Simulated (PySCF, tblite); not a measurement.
# C₆H₁₂BBrO: Lewis adducts, part 3 of 3

tblite 0.8.0 and PySCF 2.14.0. Atoms count from 0. The steps go on from the part before.

## 15. Single point (C6H12BBrFO−): wB97X-D3(BJ)/ma-def2-SVP

Geometry: PBE0-D3(BJ)/ma-def2-SVP.

What the job is given:

```
{"job": {"kind": "sp", "xc": "wB97X", "basis": "ma-def2-SVP", "d3": "d3bj", "grid": 2}, "charge": -1, "multiplicity": 1}
C      3.254915    -0.216677    -0.442923
O      1.884851    -0.130413    -0.229636
B      1.398332     0.667048     0.829401
Br     2.027945    -0.385391     2.755983
C     -0.198715     0.746457     0.924276
C     -0.872687     1.213659    -0.396236
C     -1.183006    -0.261163    -0.721824
C     -2.514314    -0.614223    -1.351601
C     -0.939315    -0.599234     0.763550
H      3.437099    -0.824983    -1.346270
H      3.762741    -0.697252     0.415232
H      3.718207     0.776876    -0.593981
H     -0.463209     1.331638     1.819457
H     -1.801740     1.786290    -0.216063
H     -0.255716     1.773455    -1.119166
H     -0.353511    -0.673718    -1.317344
H     -3.351766    -0.207589    -0.758170
H     -2.653775    -1.707340    -1.414577
H     -2.603166    -0.207428    -2.374067
H     -1.889653    -0.631840     1.327611
H     -0.363446    -1.509377     0.993290
F      2.039290     1.906586     0.929995
```

Output:

```text
coarse grid: 83736 points
cycle   1  E = -3009.4787843014  dE =  2.185e-01  |g| = 7.606e-01  |ddm| = 6.526e+00
cycle   2  E = -3009.5177101869  dE = -3.893e-02  |g| = 7.503e-01  |ddm| = 2.661e+00
cycle   3  E = -3009.6111141332  dE = -9.340e-02  |g| = 6.410e-02  |ddm| = 1.233e+00
cycle   4  E = -3009.6121869303  dE = -1.073e-03  |g| = 2.823e-02  |ddm| = 2.432e-01
cycle   5  E = -3009.6123606475  dE = -1.737e-04  |g| = 9.658e-03  |ddm| = 7.998e-02
cycle   6  E = -3009.6123774854  dE = -1.684e-05  |g| = 2.482e-03  |ddm| = 2.786e-02
cycle   7  E = -3009.6123789148  dE = -1.429e-06  |g| = 1.015e-03  |ddm| = 8.316e-03
final grid: 178808 points
cycle   8  E = -3009.6124031512  dE = -2.245e-07  |g| = 1.043e-03  |ddm| = 7.317e-03
cycle   9  E = -3009.6124031379  dE =  1.326e-08  |g| = 1.158e-03  |ddm| = 2.913e-03
cycle  10  E = -3009.6124033552  dE = -2.173e-07  |g| = 6.372e-05  |ddm| = 1.336e-03
cycle  11  E = -3009.6124033583  dE = -3.092e-09  |g| = 3.615e-05  |ddm| = 5.788e-04
converged SCF energy = -3009.6124033583
```

It took 60 s on 1 thread of Intel Xeon Platinum 8175M at 2.50GHz, shared host; peak memory 1.6 GiB.

## 16. Single point (C6H12BBrFO−): wB97X-D3(BJ)/ma-def2-SVP in dichloromethane

Geometry: PBE0-D3(BJ)/ma-def2-SVP.

The job, as its differences from that of step 15:

```diff
@@ -1,2 +1,2 @@
-{"job": {"kind": "sp", "xc": "wB97X", "basis": "ma-def2-SVP", "d3": "d3bj", "grid": 2}, "charge": -1, "multiplicity": 1}
+{"job": {"kind": "sp", "xc": "wB97X", "basis": "ma-def2-SVP", "d3": "d3bj", "grid": 2, "solvent": "dichloromethane"}, "charge": -1, "multiplicity": 1}
 C      3.254915    -0.216677    -0.442923
```

Output:

```text
final grid: 178808 points
cycle   1  E = -3009.6856380918  dE = -2.417e-03  |g| = 2.357e-02  |ddm| = 8.776e-01
cycle   2  E = -3009.6858661682  dE = -2.281e-04  |g| = 1.422e-02  |ddm| = 2.615e-01
cycle   3  E = -3009.6859201055  dE = -5.394e-05  |g| = 4.374e-03  |ddm| = 5.102e-02
cycle   4  E = -3009.6859308921  dE = -1.079e-05  |g| = 2.130e-03  |ddm| = 4.761e-02
cycle   5  E = -3009.6859322611  dE = -1.369e-06  |g| = 5.372e-04  |ddm| = 1.118e-02
cycle   6  E = -3009.6859323869  dE = -1.258e-07  |g| = 1.691e-04  |ddm| = 2.865e-03
cycle   7  E = -3009.6859324031  dE = -1.623e-08  |g| = 6.829e-05  |ddm| = 1.268e-03
cycle   8  E = -3009.6859324055  dE = -2.387e-09  |g| = 1.821e-05  |ddm| = 5.017e-04
converged SCF energy = -3009.6859324055
```

Wall time 71 s (1 thread of Intel Xeon Platinum 8175M at 2.50GHz, shared host); peak memory 1.6 GiB.

## 17. Optimising the geometry with GFN2-xTB

This step treats C₆H₁₂BBr₂O−, `CO[B-](Br)(Br)[C@H]1C[C@H](C)C1`.

What the job is given:

```
{"job": {"kind": "relax", "xc": "GFN2-xTB", "basis": "xTB"}, "charge": -1, "multiplicity": 1}
C      3.444300     0.107200    -0.456000
O      2.059800     0.433800    -0.269900
B      1.348000     0.263300     0.859300
Br     2.127600    -0.444000     2.467800
C     -0.196200     0.617800     0.891400
C     -0.809000     1.074700    -0.476600
C     -1.274800    -0.363400    -0.726600
C     -2.618300    -0.595400    -1.340500
C     -1.081800    -0.656600     0.788500
H      3.491400    -0.772700    -1.097300
H      3.939000    -0.097400     0.490600
H      3.897600     0.958000    -0.955200
H     -0.410900     1.264500     1.769900
H     -1.644000     1.755100    -0.326200
H     -0.123700     1.537200    -1.208100
H     -0.506400    -0.909500    -1.263100
H     -3.418100    -0.063600    -0.789400
H     -2.894400    -1.686300    -1.353500
H     -2.656100    -0.244400    -2.380200
H     -2.022900    -0.508800     1.354100
H     -0.664300    -1.604800     1.093400
Br     2.159000     2.128000     1.538100
```

Output:

```text
step      E/eV     max force
  0    -890.30518    4.501
  1    -891.09577    2.996
  2    -891.83103    1.865
  3    -892.07750    1.505
  4    -892.18153    1.081
  5    -892.23433    0.559
  6    -892.26466    0.437
  7    -892.28702    0.375
  8    -892.30292    0.437
  9    -892.31439    0.367
 10    -892.32302    0.250
 11    -892.32934    0.277
 12    -892.33558    0.233
 13    -892.34203    0.214
 14    -892.34839    0.199
 15    -892.35443    0.232
 16    -892.35992    0.221
 17    -892.36488    0.206
 18    -892.36953    0.193
 19    -892.37356    0.158
 20    -892.37715    0.132
 21    -892.38050    0.121
 22    -892.38343    0.143
 23    -892.38580    0.128
 24    -892.38782    0.096
 25    -892.38972    0.096
 26    -892.39161    0.118
 27    -892.39346    0.136
 28    -892.39517    0.102
 29    -892.39668    0.089
 30    -892.39796    0.078
 31    -892.39906    0.077
 32    -892.40011    0.077
 33    -892.40132    0.090
 34    -892.40284    0.121
 35    -892.40464    0.131
 36    -892.40655    0.101
 37    -892.40847    0.101
 38    -892.41033    0.095
 39    -892.41213    0.091
 40    -892.41401    0.107
 41    -892.41603    0.091
 42    -892.41796    0.093
 43    -892.41946    0.078
 44    -892.42052    0.065
 45    -892.42141    0.070
 46    -892.42242    0.071
 47    -892.42366    0.082
 48    -892.42503    0.079
 49    -892.42629    0.080
 50    -892.42745    0.093
 51    -892.42878    0.107
 52    -892.43058    0.103
 53    -892.43361    0.099
 54    -892.43526    0.080
 55    -892.43617    0.072
 56    -892.43699    0.065
 57    -892.43789    0.062
 58    -892.43877    0.064
 59    -892.43948    0.054
 60    -892.44003    0.056
 61    -892.44050    0.050
 62    -892.44092    0.053
 63    -892.44127    0.050
 64    -892.44159    0.041
 65    -892.44186    0.034
 66    -892.44213    0.038
 67    -892.44238    0.035
 68    -892.44260    0.038
 69    -892.44283    0.038
 70    -892.44312    0.038
 71    -892.44346    0.047
 72    -892.44388    0.060
 73    -892.44438    0.065
 74    -892.44496    0.058
 75    -892.44557    0.047
 76    -892.44612    0.044
 77    -892.44656    0.041
 78    -892.44686    0.032
 79    -892.44708    0.038
 80    -892.44727    0.031
 81    -892.44743    0.026
 82    -892.44753    0.022
 83    -892.44758    0.011
 84    -892.44761    0.014
 85    -892.44762    0.011
 86    -892.44764    0.009
```

Step by step: (not every step is listed)

```
step  energy from step 0 (eV)  largest force (eV/Å)
   0                   0.0000                4.5011
   1                  -0.7906                2.9958
   2                  -1.5259                1.8654
   3                  -1.7723                1.5051
   4                  -1.8764                1.0815
   5                  -1.9292                0.5594
   6                  -1.9595                0.4375
   7                  -1.9818                0.3745
   8                  -1.9977                0.4372
  15                  -2.0493                0.2319
  22                  -2.0783                0.1430
  29                  -2.0915                0.0888
  36                  -2.1014                0.1013
  43                  -2.1143                0.0780
  50                  -2.1223                0.0929
  57                  -2.1327                0.0616
  64                  -2.1364                0.0407
  71                  -2.1383                0.0471
  78                  -2.1417                0.0323
  81                  -2.1423                0.0260
  82                  -2.1424                0.0221
  83                  -2.1424                0.0114
  84                  -2.1424                0.0137
  85                  -2.1424                0.0108
  86                  -2.1425                0.0090
```

Distances of close pairs at the start and the end, largest changes first:

```
   bond  before (Å)  after (Å)  change (Å)
 B2–Br3       1.922      2.088      +0.166
  O1–B2       1.346      1.405      +0.060
B2–Br21       2.144      2.090      -0.054
  C0–O1       1.435      1.392      -0.043
 C7–H17       1.125      1.090      -0.035
  B2–C4       1.585      1.620      +0.035
  C6–C7       1.495      1.519      +0.024
  C4–C5       1.567      1.545      -0.022
```

The end geometry stands in the next job.

## 18. Infrared spectrum with GFN2-xTB

What the job is given:

```
{"job": {"kind": "ir", "xc": "GFN2-xTB", "basis": "xTB"}, "charge": -1, "multiplicity": 1}
C      3.326342    -0.123893    -0.363356
O      1.948235    -0.009805    -0.206703
B      1.399581     0.643586     0.909794
Br     2.009741    -0.277381     2.681407
C     -0.220002     0.669243     0.891895
C     -0.847485     1.151428    -0.434797
C     -1.206870    -0.303011    -0.772939
C     -2.613237    -0.570312    -1.281125
C     -0.895238    -0.703175     0.676744
H      3.518140    -0.633801    -1.311447
H      3.776693    -0.707145     0.452516
H      3.810885     0.862604    -0.386020
H     -0.606579     1.204252     1.768613
H     -1.727309     1.781849    -0.290994
H     -0.169329     1.647448    -1.129155
H     -0.475400    -0.734279    -1.459974
H     -3.350923    -0.129877    -0.611323
H     -2.801981    -1.642184    -1.341803
H     -2.750921    -0.139658    -2.272975
H     -1.794379    -0.838982     1.280890
H     -0.252879    -1.574569     0.802995
Br     2.068840     2.620619     1.008451
```

Output:

```text
mode    cm-1     km/mol
  1      36.3      0.04
  2      42.6      0.06
  3      90.0      0.19
  4     100.9      2.11
  5     109.6      2.42
  6     145.5      0.71
  7     149.7      0.01
  8     177.8      2.65
  9     197.7      0.06
 10     208.8      4.64
 11     212.3      0.09
 12     265.7      8.95
 13     346.7     10.01
 14     367.3      0.73
 15     423.2      2.04
 16     526.3      8.44
 17     535.3    114.54
 18     683.7     14.29
 19     769.8    160.31
 20     852.5      0.12
 21     913.1     17.95
 22     920.8     37.84
 23     963.5      5.48
 24     964.5     40.69
 25    1013.7      0.18
 26    1045.4     12.40
 27    1064.5      7.54
 28    1097.2     30.09
 29    1130.7    149.20
 30    1146.4      1.42
 31    1149.8      6.20
 32    1159.4     14.16
 33    1170.9     29.04
 34    1204.4      7.24
 35    1232.7      0.12
 36    1249.9      0.10
 37    1252.9      0.01
 38    1270.9      1.66
 39    1293.4      4.33
 40    1337.6     13.15
 41    1402.9      0.08
 42    1430.9      6.60
 43    1480.6      2.75
 44    1491.2      0.51
 45    1496.8      0.02
 46    1498.8      0.71
 47    1507.0      0.35
 48    1510.1      0.58
 49    2873.3     48.71
 50    2893.5     26.59
 51    2896.0    118.35
 52    2950.1     19.73
 53    2952.4     11.77
 54    2956.7     86.43
 55    2965.7    102.64
 56    2984.9     67.81
 57    2986.7     33.48
 58    2997.0     87.99
 59    3002.1     82.63
 60    3012.4     52.47
ZPE 455.256  H(298)-E 491.798  G(298)-E 349.731 kJ/mol  S 476.49 J/(mol K)
```

The strongest bands and the atoms that carry them (share of the mass-weighted mode):

```
cm⁻¹  km/mol                                atoms
 535   114.5                              B2 75 %
 770   160.3                     B2 52 %, O1 18 %
1131   149.2  O1 25 %, B2 23 %, C0 13 %, H12 12 %
2896   118.3                             H12 87 %
2957    86.4                              H9 92 %
2966   102.6         H15 45 %, H19 24 %, H13 19 %
2997    88.0                   H17 46 %, H18 44 %
3002    82.6         H18 37 %, H17 35 %, H16 16 %
```

## 19. Optimising the geometry at PBE0-D3(BJ)/ma-def2-SVP

This step treats C₆H₁₂BBr₂O−, `CO[B-](Br)(Br)[C@H]1C[C@H](C)C1`.

The job, as its differences from that of step 18:

```diff
@@ -1,2 +1,2 @@
-{"job": {"kind": "ir", "xc": "GFN2-xTB", "basis": "xTB"}, "charge": -1, "multiplicity": 1}
+{"job": {"xc": "PBE0", "basis": "ma-def2-SVP", "d3": "d3bj", "grid": 1, "kind": "geom"}, "charge": -1, "multiplicity": 1}
 C      3.326342    -0.123893    -0.363356
```

Output:

```text
step   0  E = -5482.60489863  max force = 0.015090
step   1  E = -5482.60725877  max force = 0.003821
step   2  E = -5482.60743535  max force = 0.001041
step   3  E = -5482.60751013  max force = 0.000883
step   4  E = -5482.60752235  max force = 0.000314
optimisation converged
```

Wall time 8.9 min (1 thread of Intel Xeon Platinum 8175M at 2.50GHz, shared host); peak memory 1.6 GiB.

Along the way:

```
step  energy from step 0 (eV)  largest force component (eV/Å)
   0                   0.0000                          0.7760
   1                  -0.0642                          0.1965
   2                  -0.0690                          0.0535
   3                  -0.0711                          0.0454
   4                  -0.0714                          0.0161
```

Close pairs (by a distance rule), those that changed most:

```
   bond  before (Å)  after (Å)  change (Å)
B2–Br21       2.090      2.134      +0.045
 B2–Br3       2.088      2.132      +0.044
  B2–C4       1.620      1.599      -0.021
 C7–H16       1.089      1.104      +0.014
 C7–H18       1.090      1.104      +0.014
 C7–H17       1.090      1.104      +0.014
 C8–H19       1.092      1.105      +0.013
 C5–H13       1.092      1.105      +0.013
```

The final coordinates are the input of the step that follows.

```
                         at the end point                value
rotational constants (GHz, main isotopes)  0.747, 0.479, 0.367
```

## 20. Single point (C6H12BBr2O−): wB97X-D3(BJ)/ma-def2-SVP

Geometry: PBE0-D3(BJ)/ma-def2-SVP.

What the job is given:

```
{"job": {"kind": "sp", "xc": "wB97X", "basis": "ma-def2-SVP", "d3": "d3bj", "grid": 2}, "charge": -1, "multiplicity": 1}
C      3.240179    -0.160174    -0.512012
O      1.881389    -0.010674    -0.264919
B      1.393091     0.667734     0.860269
Br     2.145953    -0.226958     2.642781
C     -0.202039     0.719977     0.964045
C     -0.899626     1.185218    -0.339822
C     -1.180939    -0.290784    -0.687455
C     -2.520551    -0.659982    -1.290070
C     -0.895066    -0.655030     0.783782
H      3.366311    -0.708544    -1.460873
H      3.736713    -0.728720     0.296383
H      3.745117     0.820117    -0.597438
H     -0.482780     1.273561     1.872985
H     -1.835359     1.739021    -0.142388
H     -0.291900     1.769152    -1.049258
H     -0.359271    -0.671381    -1.314236
H     -3.349945    -0.285030    -0.665547
H     -2.640109    -1.753608    -1.378516
H     -2.643536    -0.228084    -2.298315
H     -1.829968    -0.734346     1.367777
H     -0.285931    -1.552296     0.977844
Br     2.118915     2.674742     0.878138
```

Output:

```text
coarse grid: 85768 points
cycle   1  E = -5483.4848387772  dE = -8.080e-01  |g| = 6.446e-01  |ddm| = 7.140e+00
cycle   2  E = -5483.5233762650  dE = -3.854e-02  |g| = 6.168e-01  |ddm| = 2.387e+00
cycle   3  E = -5483.5906110724  dE = -6.723e-02  |g| = 8.170e-02  |ddm| = 9.038e-01
cycle   4  E = -5483.5922146311  dE = -1.604e-03  |g| = 2.845e-02  |ddm| = 2.827e-01
cycle   5  E = -5483.5924291432  dE = -2.145e-04  |g| = 9.975e-03  |ddm| = 1.004e-01
cycle   6  E = -5483.5924538650  dE = -2.472e-05  |g| = 1.493e-03  |ddm| = 3.761e-02
cycle   7  E = -5483.5924556384  dE = -1.773e-06  |g| = 8.760e-04  |ddm| = 1.684e-02
final grid: 180280 points
cycle   8  E = -5483.5924345540  dE = -1.910e-07  |g| = 7.204e-04  |ddm| = 8.070e-03
cycle   9  E = -5483.5924345941  dE = -4.006e-08  |g| = 6.772e-04  |ddm| = 3.574e-03
cycle  10  E = -5483.5924347154  dE = -1.213e-07  |g| = 5.111e-05  |ddm| = 1.618e-03
cycle  11  E = -5483.5924347173  dE = -1.920e-09  |g| = 3.760e-05  |ddm| = 4.443e-04
converged SCF energy = -5483.5924347173
```

It took 84 s on 1 thread of Intel Xeon Platinum 8175M at 2.50GHz, shared host; peak memory 1.8 GiB.

## 21. Single point (C6H12BBr2O−): wB97X-D3(BJ)/ma-def2-SVP in dichloromethane

Geometry: PBE0-D3(BJ)/ma-def2-SVP.

The job, as its differences from that of step 20:

```diff
@@ -1,2 +1,2 @@
-{"job": {"kind": "sp", "xc": "wB97X", "basis": "ma-def2-SVP", "d3": "d3bj", "grid": 2}, "charge": -1, "multiplicity": 1}
+{"job": {"kind": "sp", "xc": "wB97X", "basis": "ma-def2-SVP", "d3": "d3bj", "grid": 2, "solvent": "dichloromethane"}, "charge": -1, "multiplicity": 1}
 C      3.240179    -0.160174    -0.512012
```

Output:

```text
final grid: 180280 points
cycle   1  E = -5483.6608894790  dE = -2.049e-03  |g| = 2.226e-02  |ddm| = 9.451e-01
cycle   2  E = -5483.6610796785  dE = -1.902e-04  |g| = 1.493e-02  |ddm| = 2.779e-01
cycle   3  E = -5483.6611405873  dE = -6.091e-05  |g| = 3.860e-03  |ddm| = 5.606e-02
cycle   4  E = -5483.6611498765  dE = -9.289e-06  |g| = 1.979e-03  |ddm| = 5.366e-02
cycle   5  E = -5483.6611509042  dE = -1.028e-06  |g| = 4.573e-04  |ddm| = 1.008e-02
cycle   6  E = -5483.6611509919  dE = -8.770e-08  |g| = 1.554e-04  |ddm| = 3.194e-03
cycle   7  E = -5483.6611510008  dE = -8.921e-09  |g| = 5.474e-05  |ddm| = 1.129e-03
converged SCF energy = -5483.6611510008
```

It took 70 s on 1 thread of Intel Xeon Platinum 8175M at 2.50GHz, shared host; peak memory 1.7 GiB.

## 22. Lewis adducts: wB97X-D3(BJ)/ma-def2-SVP

This step combines the energies above: geometries from PBE0-D3(BJ)/ma-def2-SVP, zero-point and thermal terms from GFN2-xTB.

What the job is given:

```
{"job": {"kind": "la", "atoms": [2], "partners": ["H-", "F-", "Br-"], "geom": {"xc": "PBE0", "basis": "ma-def2-SVP", "d3": "d3bj", "grid": 1}, "level": {"xc": "wB97X", "basis": "ma-def2-SVP", "d3": "d3bj", "solvents": ["dichloromethane"]}}, "charge": 0, "multiplicity": 1}
C      3.428032     0.113337    -0.450757
O      2.070494     0.425147    -0.246871
B      1.330599     0.270915     0.856134
Br     2.130075    -0.458651     2.488381
C     -0.192958     0.621686     0.880057
C     -0.797955     1.076382    -0.467851
C     -1.275262    -0.369218    -0.715593
C     -2.629749    -0.604373    -1.345515
C     -1.090769    -0.649722     0.789767
H      3.500779    -0.769997    -1.102573
H      3.945916    -0.093407     0.497499
H      3.906022     0.964679    -0.955073
H     -0.399721     1.262183     1.753351
H     -1.651382     1.757037    -0.317314
H     -0.116241     1.520300    -1.208586
H     -0.499992    -0.911386    -1.284072
H     -3.419274    -0.069786    -0.792411
H     -2.890865    -1.674854    -1.350041
H     -2.653980    -0.250284    -2.388580
H     -2.032236    -0.511659     1.345227
H     -0.656773    -1.617297     1.088318
```

Output (the driver's rows laid out field by field):

```text
Lewis adducts, wB97X-D3(BJ)/ma-def2-SVP // PBE0-D3(BJ)/ma-def2-SVP

row 1
  formula                 C6H13BBrO
  charge                  -1
  multiplicity            1
  smiles                  CO[BH-](Br)[C@H]1C[C@H](C)C1
  kept                    yes
  pieces                  1
  point_group             C1
  partner                 H-
  start_atom              2
  bound_to                2 B 1.235
  nearest                 2 B 1.235
  parent_bonds_kept       yes
  electronic              302.92
  enthalpy                288.86
  free_energy             256.66
  solution                dichloromethane 176.78
  partner_charge          -0.083

row 2
  formula                 C6H12BBrFO
  charge                  -1
  multiplicity            1
  smiles                  CO[B-](F)(Br)[C@H]1C[C@H](C)C1
  kept                    yes
  pieces                  1
  point_group             C1
  partner                 F-
  start_atom              2
  bound_to                2 B 1.399
  nearest                 2 B 1.399
  parent_bonds_kept       yes
  electronic              315.4
  enthalpy                315.4
  free_energy             278.26
  solution                dichloromethane 164.09
  partner_charge          -0.417

row 3
  formula                 C6H12BBr2O
  charge                  -1
  multiplicity            1
  smiles                  CO[B-](Br)(Br)[C@H]1C[C@H](C)C1
  kept                    yes
  pieces                  1
  point_group             C1
  partner                 Br-
  start_atom              2
  bound_to                2 B 2.134
  nearest                 2 B 2.134
  parent_bonds_kept       yes
  electronic              102.24
  enthalpy                104.15
  free_energy             67.42
  solution                dichloromethane 25.43
  partner_charge          -0.383
```

Run time: 46 min. Hardware: 1 thread of Intel Xeon Platinum 8175M at 2.50GHz, shared host; peak memory 0.8 GiB.

Some single points behind these values are not shown above.

Energy given off on binding (kJ/mol, gas phase, 298 K for the thermal columns):

```
partner  nearest atom  electronic  enthalpy  free energy
     H-    B2, 1.24 Å       302.9     288.9        256.7
     F-    B2, 1.40 Å       315.4     315.4        278.3
    Br-    B2, 2.13 Å       102.2     104.2         67.4
```

Enthalpies in a continuum (kJ/mol, same sign): dichloromethane: H- 176.8, F- 164.1, Br- 25.4.

## 23. What came out

This closing draws on all 3 parts.

| quantity | value |
| --- | --- |
| strongest single infrared mode (GFN2-xTB) | 1349 cm⁻¹, 279 km/mol |
| zero-point energy (GFN2-xTB) | 109.0 kcal/mol |
| point group | C1 |
| rotational constants (main isotopes) | 1.91, 0.59, 0.49 GHz |
| binding enthalpy (−ΔH), H- (wB97X-D3(BJ)/ma-def2-SVP) | 288.9 kJ/mol |
| binding enthalpy (−ΔH), F- (wB97X-D3(BJ)/ma-def2-SVP) | 315.4 kJ/mol |
| binding enthalpy (−ΔH), Br- (wB97X-D3(BJ)/ma-def2-SVP) | 104.2 kJ/mol |

In words: No mode is imaginary among the 57: a minimum at this level. The strongest single mode, at 1349 cm⁻¹, is spread over many atoms; the largest shares are those of B2, O1. GFN2-xTB is a fitted tight-binding method: band positions and strengths are rough. Its intensities can rank the bands wrongly. Over 11 steps the energy fell by 0.093 eV; of the close pairs, B2–Br3 changed most, 1.925 to 1.958 Å (PBE0/ma-def2-SVP). No frequency check was run at this level, so the end point may be a saddle. Steps that list no spin-orbit terms leave them out, which matters at and beside the heavy atoms. At wB97X-D3(BJ)/ma-def2-SVP the binding enthalpy (−ΔH) runs from 104.2 kJ/mol (Br-) to 315.4 kJ/mol (F-).
